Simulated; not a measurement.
**Cs2NdSe: what a guessed cell relaxes into**

The task: take a trial cell of Cs2NdSe to zero force and stress.

Computed with an electronic-structure code (DFT PBE, scalar-relativistic, plane waves, PAW; 4f electrons in the core of a trivalent norm-conserving potential, unless a step's input says otherwise).

## Step 1: The system as given

Symmetry: P6/mmm, No. 191, hexagonal system. The conventional cell has a = 6.440 Å, b = 6.440 Å, c = 5.370 Å, α = 90.00°, β = 90.00°, γ = 120.00°. Cs (site symmetry -6m2) has 3 Cs at 3.72 Å and 3 Se at 3.72 Å in its first shell of neighbours. Nd (site symmetry 6/mmm) is surrounded by 2 Se at 2.68 Å. Around Se (site symmetry 6/mmm) lie 2 Nd at 2.68 Å and 6 Cs at 3.72 Å.

Structure file:

```xyz
4
Lattice="6.4396 0.0000 0.0000 -3.2198 5.5768 0.0000 0.0000 0.0000 5.3696" Properties=species:S:1:pos:R:3 pbc="T T T"
Cs    0.0000    3.7179    2.6848
Cs    3.2198    1.8589    2.6848
Nd    0.0000    0.0000    0.0000
Se    0.0000    0.0000    2.6848
```

A structure generator made this guess: random cell by space group and Wyckoff sites (P6/mmm, No. 191). Lengths come from tabulated atomic sizes and are only a guess.

## Step 2: The guess as it stands, on a coarse mesh

File input.yaml:

```yaml
crystal:
  lattice:
    - [6.43955823, 0.0, 0.0]
    - [-3.21977912, 5.57682102, 0.0]
    - [0.0, 0.0, 5.3696316]
  atoms:
    - { symbol: Cs, position: [0.33333333, 0.66666667, 0.5] }
    - { symbol: Cs, position: [0.66666667, 0.33333333, 0.5] }
    - { symbol: Nd, position: [0.0, 0.0, 0.0] }
    - { symbol: Se, position: [0.0, 0.0, 0.5] }
basis:
  ecutwfc: 660
kpoints:
  mp_grid: { grid: [3, 3, 4] }
hamiltonian:
  xc: pbe
  pseudopotentials:
    kind: paw
    paw: { Nd: "pseudopotentials/pbe/nc/lanthanide_3plus/Nd.nc.paw" }
scf:
  occupations: { method: gaussian, width: 0.1 }
  lower_state_search: "off"
output:
  forces: true
  stress: true
  eigenvalues: true
```

On the command line:

```sh
$ dft run input.yaml --threads 1 --pin off --max-ram 2560MiB --backend cpu --events-out ev --progress --plain --runs-dir out
```

Standard output (excerpt; [...] marks lines left out):

```text
[...]
SCF converged after 10 iterations
Free energy (F): -17852.058947 eV
[...]
E sigma→0 (E₀):  -17852.038289 eV
Entropy (-TS):   -0.041317 eV (-10.329 meV/atom)
Fermi energy:    6.649491 eV
[...]
--- Forces (eV/Å), atoms counted from 1 ---
  atom   1  Cs    -0.00000000     0.00000000     0.00000000
  atom   2  Cs     0.00000000     0.00000000     0.00000000
  atom   3  Nd    -0.00000000    -0.00000000     0.00000000
  atom   4  Se    -0.00000000     0.00000000     0.00000000
[...]
--- Stress (GPa, compression-positive) ---
        2.070915       0.000000       0.000000
       -0.000000       2.070915       0.000000
        0.000000       0.000000       6.275395
  P = ⅓ Tr σ = 3.4724 GPa (34.724 kbar)
--- Band table (eV; the first three rows and the last of 9) ---
  k-point 0: bands = ["-41.4943", "-41.4943", "-41.4617", "-41.4596", "-41.4596", "-32.4826", "-16.9061", "-16.6057", "-13.7241", "-13.6156", "-13.6156", "-7.0983", "-4.2426", "-4.2426", "-3.6637", "-3.2940", "-3.2328", "-3.2328", "3.2862", "3.2862", "4.2693", "4.7472", "6.8550", [...]
[...]
```

It took 17 s on 1 thread of Intel Xeon at 2.50GHz (Skylake/Cascade Lake), shared host; peak memory 0.54 GiB.

The probe gives pressure 3.5 GPa, largest force 0.00 eV/Å, gap on this mesh none (metal). A guess like this is first relaxed loosely on the coarse mesh.

## Step 3: Rough relaxation on the coarse mesh

input.yaml: that of step 2 with these lines changed.

```diff
@@ -26 +26,6 @@
   eigenvalues: true
+relax:
+  adjacent_minimum: "off"
+  f_tol: 0.04
+  max_steps: 70
+  cell: { stress_tol: 0.4 }
```

On the command line:

```sh
$ dft run input.yaml --threads 1 --pin off --max-ram 2560MiB --backend cpu --events-out ev --progress --plain --runs-dir out
```

Standard output:

```text
Warning: RAYON_NUM_THREADS=1 ignored (pool sized by the plan → 1); use --threads N
Nd: read from a norm-conserving record beside PAW files; such a site has no one-centre terms, and under a hybrid no exact exchange with its core (scaled_semilocal), whatever hamiltonian.pseudopotentials.frozen_core_exchange says
Engine: dft, x86_64-unknown-linux-gnu
Pseudopotentials: kind: paw
Pseudopotential: Cs, paw, valence charge 9, recommended cutoff 420 eV (normal), Cs.paw
Pseudopotential: Nd, nc, valence charge 11, recommended cutoff 653.07327 eV (normal), <dir>
Pseudopotential: Se, paw, valence charge 16, recommended cutoff 420 eV (normal), Se.paw
Functional definition: PBE
  parameter kappa = 0.804
  parameter beta = 0.06672455060314922
  exchange = pbe_x(kappa = kappa, mu = beta*pi^2/3)
  correlation = pbe_c(beta = beta)
Crystal: 4 atoms, lattice volume = 192.836 Å³
Basis set: ecut = 660 eV, 7469 PW (Γ), exchange–correlation on 108×108×90 points (8 copies of the dense FFT grid, shifted against one another)
Bands: 27, of which v1, the nominal top of the filled ones, is band 23 counted from 1 (22 counted from 0)
Symmetry: 24 space group operations
Space group: P6/mmm (ITA 191), of the structure as read, at distance tolerance 5.8e-5 Å
k-points: 9 of 36
Non-local potential: Cs, projectors of the file, l = 0: 3, l = 1: 2, l = 2: 2, l = 3: 2
Non-local potential: Nd, projectors of the file, l = 0: 2, l = 1: 2, l = 2: 2, l = 3: 1
Non-local potential: Se, projectors of the file, l = 0: 2, l = 1: 2, l = 2: 3, l = 3: 1
PAW form: soft (Blöchl's): semilocal exchange-correlation on the pseudo side does not see the compensation charge
PAW one-centre angular grid: Cs, 194 points (default); XC on 64 Gauss nodes
PAW one-centre angular grid: Se, 590 points (default); XC on 64 Gauss nodes
Initial density: superposition of atomic densities (chi_scale 0.1, normalization cell, long waves kept (reshape's long-wave potential 0.00 eV rms))
Initial wavefunctions: pseudopotential atomic-orbital guess
Functional: x = pbe(κ = 0.804, μ = 0.2195149727645171), c = pbe(β = 0.06672455060314922)
SCF iter   1: F=—  HF=-17855.119752 eV  |F-HF|=—  |Δ(HF+E_count)|=         —  Δρ=4.54e-2  dr2=9.17e0  ethr=3.10e-3  ⟨swp⟩=7.2  Hψ=1161  notcnv=0
preconditioner: auto → Kerker (q_TF=auto, 2.141 Å⁻¹)  [metal: Δε(μ)=0.083 eV  Ē_g=8.060 eV  σ=0.100 eV  W_gap=0.40  n_scr=26 (ndim 8)  ℏωp=12.8 eV  f_vac=0.000  D(μ)=7.57/eV (n_scr^D=70)]
SCF iter   2: F=—  HF=-17852.861573 eV  |F-HF|=—  |Δ(HF+E_count)|=    2.26e0  Δρ=2.04e-2  dr2=1.88e0  ethr=3.10e-3  ⟨swp⟩=2.9  Hψ=581  notcnv=0
SCF iter   3: F=—  HF=-17852.158515 eV  |F-HF|=—  |Δ(HF+E_count)|=   7.03e-1  Δρ=7.62e-3  dr2=2.99e-1  ethr=3.10e-3  ⟨swp⟩=2.7  Hψ=544  notcnv=0
SCF iter   4: F=—  HF=-17852.070480 eV  |F-HF|=—  |Δ(HF+E_count)|=   8.80e-2  Δρ=3.20e-3  dr2=5.93e-2  ethr=6.65e-4  ⟨swp⟩=2.3  Hψ=419  notcnv=0
SCF iter   5: F=—  HF=-17852.059074 eV  |F-HF|=—  |Δ(HF+E_count)|=   1.14e-2  Δρ=9.95e-4  dr2=3.62e-3  ethr=1.32e-4  ⟨swp⟩=2.0  Hψ=352  notcnv=0
SCF iter   6: F=—  HF=-17852.058887 eV  |F-HF|=—  |Δ(HF+E_count)|=   1.87e-4  Δρ=2.42e-4  dr2=3.97e-4  ethr=8.04e-6  ⟨swp⟩=2.9  Hψ=505  notcnv=0
SCF iter   7: F=—  HF=-17852.058892 eV  |F-HF|=—  |Δ(HF+E_count)|=   4.51e-6  Δρ=8.49e-5  dr2=4.64e-5  ethr=8.82e-7  ⟨swp⟩=2.1  Hψ=343  notcnv=0
SCF iter   8: F=—  HF=-17852.058947 eV  |F-HF|=—  |Δ(HF+E_count)|=   5.50e-5  Δρ=3.18e-5  dr2=5.37e-6  ethr=1.03e-7  ⟨swp⟩=2.1  Hψ=338  notcnv=0
SCF iter   9: F=—  HF=-17852.058947 eV  |F-HF|=—  |Δ(HF+E_count)|=   2.16e-7  Δρ=9.38e-6  dr2=3.68e-7  ethr=1.19e-8  ⟨swp⟩=2.0  Hψ=451  notcnv=0
SCF iter  10: F=-17852.058947 eV  HF=-17852.058947 eV  |F-HF|=6.67e-9  |Δ(HF+E_count)|=   3.68e-8  Δρ=2.38e-6  dr2=1.96e-8  ethr=2.22e-10  ⟨swp⟩=8.1  Hψ=1251  notcnv=0
SCF 1 converged in 10 iterations: F = -17852.058947 eV  dr2 = 1.96e-8
relax step   1: F+E_penalty+E_count = -17852.05894698 eV  Δ(F+E_penalty+E_count) = +0.000e0 eV  max|allowed force component| = 8.674e-18 eV/Å  Δτ_max = 0.0000 Å  P = +3.472 GPa  Ω = 192.836 Å³  (10 SCF iters, dr2 threshold 1.00e-7 eV, accepted)
Crystal: 4 atoms, lattice volume = 207.601 Å³
Basis set: ecut = 660 eV, 7973 PW (Γ), exchange–correlation on 108×108×90 points (8 copies of the dense FFT grid, shifted against one another)
Initial density: handed on by an earlier stage of this run
Initial wavefunctions: those handed on with the density
iter 1 solved again at ethr=1.24e-4 eV; its pass at ethr=3.10e-3 eV (dr2=5.58e-2 eV) is discarded
SCF iter   1: F=—  HF=-17852.322146 eV  |F-HF|=—  |Δ(HF+E_count)|=         —  Δρ=3.47e-3  dr2=5.60e-2  ethr=1.24e-4  ⟨swp⟩=1.9  Hψ=1517  notcnv=0
preconditioner: auto → Kerker (q_TF=auto, 2.115 Å⁻¹)  [metal: Δε(μ)=0.061 eV  Ē_g=7.789 eV  σ=0.100 eV  W_gap=0.32  n_scr=26 (ndim 8)  ℏωp=11.8 eV  f_vac=0.000  D(μ)=8.55/eV (n_scr^D=70)]
SCF iter   2: F=—  HF=-17852.309149 eV  |F-HF|=—  |Δ(HF+E_count)|=   1.30e-2  Δρ=1.73e-3  dr2=1.41e-2  ethr=1.24e-4  ⟨swp⟩=2.0  Hψ=281  notcnv=0
SCF iter   3: F=—  HF=-17852.304908 eV  |F-HF|=—  |Δ(HF+E_count)|=   4.24e-3  Δρ=3.57e-4  dr2=3.71e-4  ethr=3.13e-5  ⟨swp⟩=2.0  Hψ=351  notcnv=0
SCF iter   4: F=—  HF=-17852.304915 eV  |F-HF|=—  |Δ(HF+E_count)|=   7.02e-6  Δρ=1.93e-4  dr2=1.35e-4  ethr=8.24e-7  ⟨swp⟩=2.0  Hψ=449  notcnv=0
SCF iter   5: F=—  HF=-17852.304915 eV  |F-HF|=—  |Δ(HF+E_count)|=   2.53e-7  Δρ=6.26e-5  dr2=2.87e-5  ethr=3.00e-7  ⟨swp⟩=2.0  Hψ=339  notcnv=0
SCF iter   6: F=—  HF=-17852.304913 eV  |F-HF|=—  |Δ(HF+E_count)|=   1.44e-6  Δρ=2.16e-5  dr2=3.52e-6  ethr=6.39e-8  ⟨swp⟩=2.0  Hψ=351  notcnv=0
SCF iter   7: F=-17852.304912 eV  HF=-17852.304912 eV  |F-HF|=1.19e-7  |Δ(HF+E_count)|=   7.60e-7  Δρ=7.22e-6  dr2=3.75e-7  ethr=8.89e-10  ⟨swp⟩=6.4  Hψ=1263  notcnv=0
SCF 2 converged in 7 iterations: F = -17852.304912 eV  dr2 = 3.75e-7
relax step   2: F+E_penalty+E_count = -17852.30491227 eV  Δ(F+E_penalty+E_count) = -2.460e-1 eV  max|allowed force component| = 1.330e-17 eV/Å  Δτ_max = 0.0000 Å  P = +1.102 GPa  Ω = 207.601 Å³  energy of the carried Pulay correction = -8.257e-5 eV  (7 SCF iters, dr2 threshold 4.00e-7 eV, accepted)
Crystal: 4 atoms, lattice volume = 218.007 Å³
Basis set: ecut = 660 eV, 8339 PW (Γ), exchange–correlation on 108×108×90 points (8 copies of the dense FFT grid, shifted against one another)
iter 1 solved again at ethr=3.40e-5 eV; its pass at ethr=3.10e-3 eV (dr2=1.53e-2 eV) is discarded
SCF iter   1: F=—  HF=-17852.368207 eV  |F-HF|=—  |Δ(HF+E_count)|=         —  Δρ=1.85e-3  dr2=1.41e-2  ethr=3.40e-5  ⟨swp⟩=2.0  Hψ=1472  notcnv=0
preconditioner: auto → Kerker (q_TF=auto, 2.097 Å⁻¹)  [metal: Δε(μ)=0.058 eV  Ē_g=7.729 eV  σ=0.100 eV  W_gap=0.30  n_scr=26 (ndim 8)  ℏωp=11.5 eV  f_vac=0.000  D(μ)=8.55/eV (n_scr^D=70)]
SCF iter   2: F=—  HF=-17852.364914 eV  |F-HF|=—  |Δ(HF+E_count)|=   3.29e-3  Δρ=7.72e-4  dr2=2.82e-3  ethr=3.13e-5  ⟨swp⟩=2.0  Hψ=333  notcnv=0
SCF iter   3: F=—  HF=-17852.364061 eV  |F-HF|=—  |Δ(HF+E_count)|=   8.53e-4  Δρ=2.27e-4  dr2=2.92e-4  ethr=6.28e-6  ⟨swp⟩=2.0  Hψ=343  notcnv=0
SCF iter   4: F=—  HF=-17852.364080 eV  |F-HF|=—  |Δ(HF+E_count)|=   1.91e-5  Δρ=1.09e-4  dr2=7.91e-5  ethr=6.49e-7  ⟨swp⟩=2.0  Hψ=325  notcnv=0
SCF iter   5: F=—  HF=-17852.364076 eV  |F-HF|=—  |Δ(HF+E_count)|=   4.10e-6  Δρ=3.25e-5  dr2=4.41e-6  ethr=1.76e-7  ⟨swp⟩=2.2  Hψ=307  notcnv=0
SCF iter   6: F=-17852.364077 eV  HF=-17852.364077 eV  |F-HF|=2.35e-8  |Δ(HF+E_count)|=   6.29e-7  Δρ=6.22e-6  dr2=1.28e-7  ethr=8.89e-10  ⟨swp⟩=6.6  Hψ=1359  notcnv=0
SCF 3 converged in 6 iterations: F = -17852.364077 eV  dr2 = 1.28e-7
relax step   3: F+E_penalty+E_count = -17852.36407669 eV  Δ(F+E_penalty+E_count) = -5.916e-2 eV  max|allowed force component| = 5.638e-18 eV/Å  Δτ_max = 0.0000 Å  P = +0.445 GPa  Ω = 218.007 Å³  energy of the carried Pulay correction = -1.376e-4 eV  (6 SCF iters, dr2 threshold 4.00e-7 eV, accepted)
Crystal: 4 atoms, lattice volume = 230.500 Å³
Basis set: ecut = 660 eV, 8909 PW (Γ), exchange–correlation on 108×108×90 points (8 copies of the dense FFT grid, shifted against one another)
iter 1 solved again at ethr=4.88e-5 eV; its pass at ethr=3.10e-3 eV (dr2=2.20e-2 eV) is discarded
SCF iter   1: F=—  HF=-17852.406453 eV  |F-HF|=—  |Δ(HF+E_count)|=         —  Δρ=2.12e-3  dr2=2.14e-2  ethr=4.88e-5  ⟨swp⟩=2.0  Hψ=1529  notcnv=0
preconditioner: auto → Kerker (q_TF=auto, 2.078 Å⁻¹)  [metal: Δε(μ)=0.017 eV  Ē_g=7.747 eV  σ=0.100 eV  W_gap=0.09  n_scr=26 (ndim 8)  ℏωp=11.2 eV  f_vac=0.000  D(μ)=7.91/eV (n_scr^D=70)]
SCF iter   2: F=—  HF=-17852.401904 eV  |F-HF|=—  |Δ(HF+E_count)|=   4.55e-3  Δρ=8.85e-4  dr2=5.21e-3  ethr=4.75e-5  ⟨swp⟩=2.0  Hψ=326  notcnv=0
SCF iter   3: F=—  HF=-17852.400530 eV  |F-HF|=—  |Δ(HF+E_count)|=   1.37e-3  Δρ=3.01e-4  dr2=8.90e-4  ethr=1.16e-5  ⟨swp⟩=2.1  Hψ=329  notcnv=0
SCF iter   4: F=—  HF=-17852.400386 eV  |F-HF|=—  |Δ(HF+E_count)|=   1.44e-4  Δρ=1.51e-4  dr2=1.73e-4  ethr=1.98e-6  ⟨swp⟩=2.0  Hψ=308  notcnv=0
SCF iter   5: F=—  HF=-17852.400428 eV  |F-HF|=—  |Δ(HF+E_count)|=   4.12e-5  Δρ=4.68e-5  dr2=1.27e-5  ethr=3.85e-7  ⟨swp⟩=2.1  Hψ=315  notcnv=0
SCF iter   6: F=—  HF=-17852.400429 eV  |F-HF|=—  |Δ(HF+E_count)|=   9.63e-7  Δρ=9.53e-6  dr2=5.15e-7  ethr=2.83e-8  ⟨swp⟩=3.0  Hψ=492  notcnv=0
SCF iter   7: F=-17852.400429 eV  HF=-17852.400429 eV  |F-HF|=7.81e-8  |Δ(HF+E_count)|=   1.02e-8  Δρ=3.39e-6  dr2=1.23e-7  ethr=8.89e-10  ⟨swp⟩=7.7  Hψ=1116  notcnv=0
SCF 4 converged in 7 iterations: F = -17852.400429 eV  dr2 = 1.23e-7
relax step   4: F+E_penalty+E_count = -17852.40042852 eV  Δ(F+E_penalty+E_count) = -3.635e-2 eV  max|allowed force component| = 4.481e-18 eV/Å  Δτ_max = 0.0000 Å  P = +0.003 GPa  Ω = 230.500 Å³  energy of the carried Pulay correction = -2.002e-4 eV  (7 SCF iters, dr2 threshold 4.00e-7 eV, accepted)
Basis set: ecut = 660 eV, 8909 PW (Γ), exchange–correlation on 120×120×96 points (8 copies of the dense FFT grid, shifted against one another)
Initial wavefunctions: pseudopotential atomic-orbital guess (no wavefunctions were taken with the density)
iter 1 solved again at ethr=6.89e-8 eV; its pass at ethr=3.10e-3 eV (dr2=3.10e-5 eV) is discarded
SCF iter   1: F=—  HF=-17852.399106 eV  |F-HF|=—  |Δ(HF+E_count)|=         —  Δρ=1.86e-4  dr2=1.78e-6  ethr=6.89e-8  ⟨swp⟩=5.2  Hψ=2051  notcnv=0
preconditioner: auto → Kerker (q_TF=auto, 2.078 Å⁻¹)  [metal: Δε(μ)=0.046 eV  Ē_g=7.706 eV  σ=0.100 eV  W_gap=0.24  n_scr=26 (ndim 8)  ℏωp=11.2 eV  f_vac=0.000  D(μ)=7.79/eV (n_scr^D=70)]
SCF iter   2: F=—  HF=-17852.400519 eV  |F-HF|=—  |Δ(HF+E_count)|=   1.41e-3  Δρ=9.39e-5  dr2=4.47e-7  ethr=3.95e-9  ⟨swp⟩=2.0  Hψ=370  notcnv=0
SCF iter   3: F=—  HF=-17852.401016 eV  |F-HF|=—  |Δ(HF+E_count)|=   4.96e-4  Δρ=6.92e-6  dr2=4.06e-8  ethr=9.93e-10  ⟨swp⟩=2.0  Hψ=377  notcnv=0
SCF iter   4: F=—  HF=-17852.401018 eV  |F-HF|=—  |Δ(HF+E_count)|=   2.39e-6  Δρ=1.43e-6  dr2=1.87e-8  ethr=9.03e-11  ⟨swp⟩=2.1  Hψ=369  notcnv=0
SCF iter   5: F=—  HF=-17852.401018 eV  |F-HF|=—  |Δ(HF+E_count)|=   3.54e-8  Δρ=7.43e-7  dr2=5.07e-9  ethr=4.15e-11  ⟨swp⟩=2.0  Hψ=445  notcnv=0
SCF iter   6: F=-17852.401018 eV  HF=-17852.401018 eV  |F-HF|=1.71e-10  |Δ(HF+E_count)|=  3.93e-10  Δρ=2.44e-7  dr2=2.55e-10  ethr=5.69e-12  ⟨swp⟩=5.9  Hψ=963  notcnv=0
SCF 5 converged in 6 iterations: F = -17852.401018 eV  dr2 = 2.55e-10
relax step   5: F+E_penalty+E_count = -17852.40101802 eV  Δ(F+E_penalty+E_count) = -5.895e-4 eV  max|allowed force component| = 5.638e-18 eV/Å  Δτ_max = 0.0000 Å  P = +0.010 GPa  Ω = 230.500 Å³  stress off target by 3.52e-1 GPa  SCF on the basis re-selected at this cell (its energy is not comparable with the rows above)  (6 SCF iters)
basis re-selected at this cell: Δ(F+E_penalty+E_count) = -5.895e-4 eV, ΔP = +0.007 GPa vs the last step (what re-selecting the basis moved, of the pressure what is left beyond the Pulay correction that the steps carried, after the strain that the cell walked since its last selection, with what the two solves' SCF thresholds leave and, on support functions, any second-order correction that the steps lacked; it is no measure of the basis error at this ecutwfc). The dense FFT grid was sized anew with the basis: this SCF ran on 60×60×48 points, the steps before it on 54×54×45, so part of this shift can come from that change (see relax.cell in the input reference). This SCF's stress stands 3.52e-1 GPa from its target on what of the cell is left free (relax.cell.stress_tol is 4.00e-1 GPa) and its largest allowed force component is 5.64e-18 eV/Å (relax.f_tol is 4.00e-2 eV/Å): within both
SCF converged after 6 iterations
Free energy (F): -17852.401018 eV
Harris-Foulkes:  -17852.401018 eV  (|F-HF|=1.71e-10)
Internal energy: -17852.362081 eV  (E = F + TS)
E sigma→0 (E₀):  -17852.381550 eV
Entropy (-TS):   -0.038937 eV (-9.734 meV/atom)
Fermi energy:    5.256484 eV
--- Per-component energies (eV) ---
  E_band       = -715.386328
  E_kinetic    = 640.208775
  E_local      = -5003.391884  (includes V_loc(G=0)·N_el)
  E_nonlocal   = -483.653193
  E_hartree    = 2240.393369
  E_xc         = -704.763247
  E_vxc        = -527.435152  (∫ρ·V_xc dr)
  E_paw        = -12044.405699  (= ΣΔE_a)
  E_vpaw       = 178.099462  (= ΣTr[D̂ρ^β])
  E_aug_tail   = -0.000062  (compensation charges beyond the density's cutoff)
  E_ewald      = -2496.750141
  E_smearing   = -0.038937  (= −TS)
  E_closure    = -0.000000  (closes the sum)
  Σ components = -17852.401018   (vs F -17852.401018, Δ=0.00e0)
--- Forces (eV/Å), atoms counted from 1 ---
  atom   1  Cs     0.00000000     0.00000000     0.00000000
  atom   2  Cs    -0.00000000    -0.00000000     0.00000000
  atom   3  Nd     0.00000000    -0.00000000     0.00000000
  atom   4  Se     0.00000000    -0.00000000     0.00000000
  max |Σ_I F_I| component: 5.78e-19 eV/Å
--- Stress (GPa, compression-positive) ---
        0.191333      -0.000000       0.000000
       -0.000000       0.191333       0.000000
        0.000000       0.000000      -0.352313
  P = ⅓ Tr σ = 0.0101 GPa (0.101 kbar)
--- Band table (eV; the first three rows and the last of 9) ---
  k-point 0: bands = ["-42.8136", "-42.8136", "-42.7837", "-42.7837", "-42.7822", "-34.2848", "-18.3969", "-18.2386", "-15.3648", "-15.3648", "-15.3481", "-8.1420", "-5.5590", "-5.5590", "-5.1575", "-4.9366", "-4.8814", "-4.8814", "2.0956", "2.0956", "2.5486", "3.4601", "5.5263", "5.5263", "5.6321", "5.6321", "7.0581"]
  k-point 1: bands = ["-42.8136", "-42.8136", "-42.7837", "-42.7837", "-42.7821", "-34.2850", "-18.3963", "-18.2381", "-15.3824", "-15.3641", "-15.3641", "-7.9116", "-5.5556", "-5.5556", "-5.1902", "-4.9569", "-4.8807", "-4.8807", "1.3797", "1.8924", "1.8924", "3.8402", "5.4273", "5.4273", "6.1512", "6.1512", "6.6518"]
  k-point 2: bands = ["-42.8136", "-42.8136", "-42.7837", "-42.7837", "-42.7820", "-34.2851", "-18.3957", "-18.2376", "-15.4159", "-15.3634", "-15.3634", "-7.6608", "-5.5522", "-5.5522", "-5.2227", "-4.9769", "-4.8801", "-4.8801", "0.4957", "1.7227", "1.7227", "4.3858", "5.2553", "5.2553", "5.9264", "7.1358", "7.1358"]
  k-point 8: bands = ["-42.8136", "-42.8136", "-42.7837", "-42.7837", "-42.7820", "-34.2851", "-18.3174", "-18.3174", "-15.4165", "-15.3636", "-15.3636", "-7.7128", "-5.5682", "-5.2291", "-5.2291", "-5.0989", "-5.0989", "-4.7320", "0.4664", "1.7369", "1.7369", "4.6929", "5.5754", "5.5754", "6.1155", "6.1155", "7.0216"]
--- Relaxed structure (4 steps of the walk, 4 accepted, 1 SCFs on fresh bases) ---
  F+E_penalty+E_count = -17852.40101802 eV   max|allowed force component| = 5.638e-18 eV/Å   (the final SCF, on the basis selected at the relaxed cell)
  cell:  # Å, volume = 230.4997 Å³
    - [6.854031728916075, 3.072553378845608e-9, 0.0]
    - [-3.4270158671189472, 5.935765594049623, 0.0]
    - [0.0, 0.0, 5.665621481864933]
  atoms:
    - { symbol: Cs, position: [0.3333333333333333, 0.6666666666666666, 0.49999999999999994] }
    - { symbol: Cs, position: [0.6666666666666667, 0.3333333333333333, 0.49999999999999994] }
    - { symbol: Nd, position: [8.177962688679642e-35, 2.6044805128243463e-34, 0.0] }
    - { symbol: Se, position: [-8.694801746553635e-35, -4.4607124767521833e-35, 0.49999999999999994] }
```

Wall time 81 s (1 thread of Intel Xeon at 2.50GHz (Skylake/Cascade Lake), shared host); peak memory 0.6 GiB.

The steps of the relaxation:

| step | E - E(step 1) (eV/cell) | largest force component (eV/Å) | pressure (GPa) | volume (Å³) |
| --- | --- | --- | --- | --- |
| 1 | 0.0000 | 0.0000 | 3.47 | 192.84 |
| 2 | -0.2460 | 0.0000 | 1.10 | 207.60 |
| 3 | -0.3051 | 0.0000 | 0.45 | 218.01 |
| 4 | -0.3415 | 0.0000 | 0.00 | 230.50 |
| 5 | -0.3421 | 0.0000 | 0.01 | 230.50 |

Step 1 is the start. Step 5 repeats the geometry before it on a plane-wave basis chosen anew for that cell, so its energy need not be comparable with the rows above.

|  | before | after | change |
| --- | --- | --- | --- |
| a (Å) | 6.440 | 6.854 | +6.4 % |
| b (Å) | 6.440 | 6.854 | +6.4 % |
| c (Å) | 5.370 | 5.666 | +5.5 % |
| volume (Å³/atom) | 48.21 | 57.62 | +19.5 % |
| shortest distance (Å) | 2.685 | 2.833 | +5.5 % |
| space group (0.01 Å) | P6/mmm | P6/mmm | same |

Forces and stress were held to the start's 24 operations: a distortion of lower symmetry was not tested.

(Part 1 of 2 ends here.)
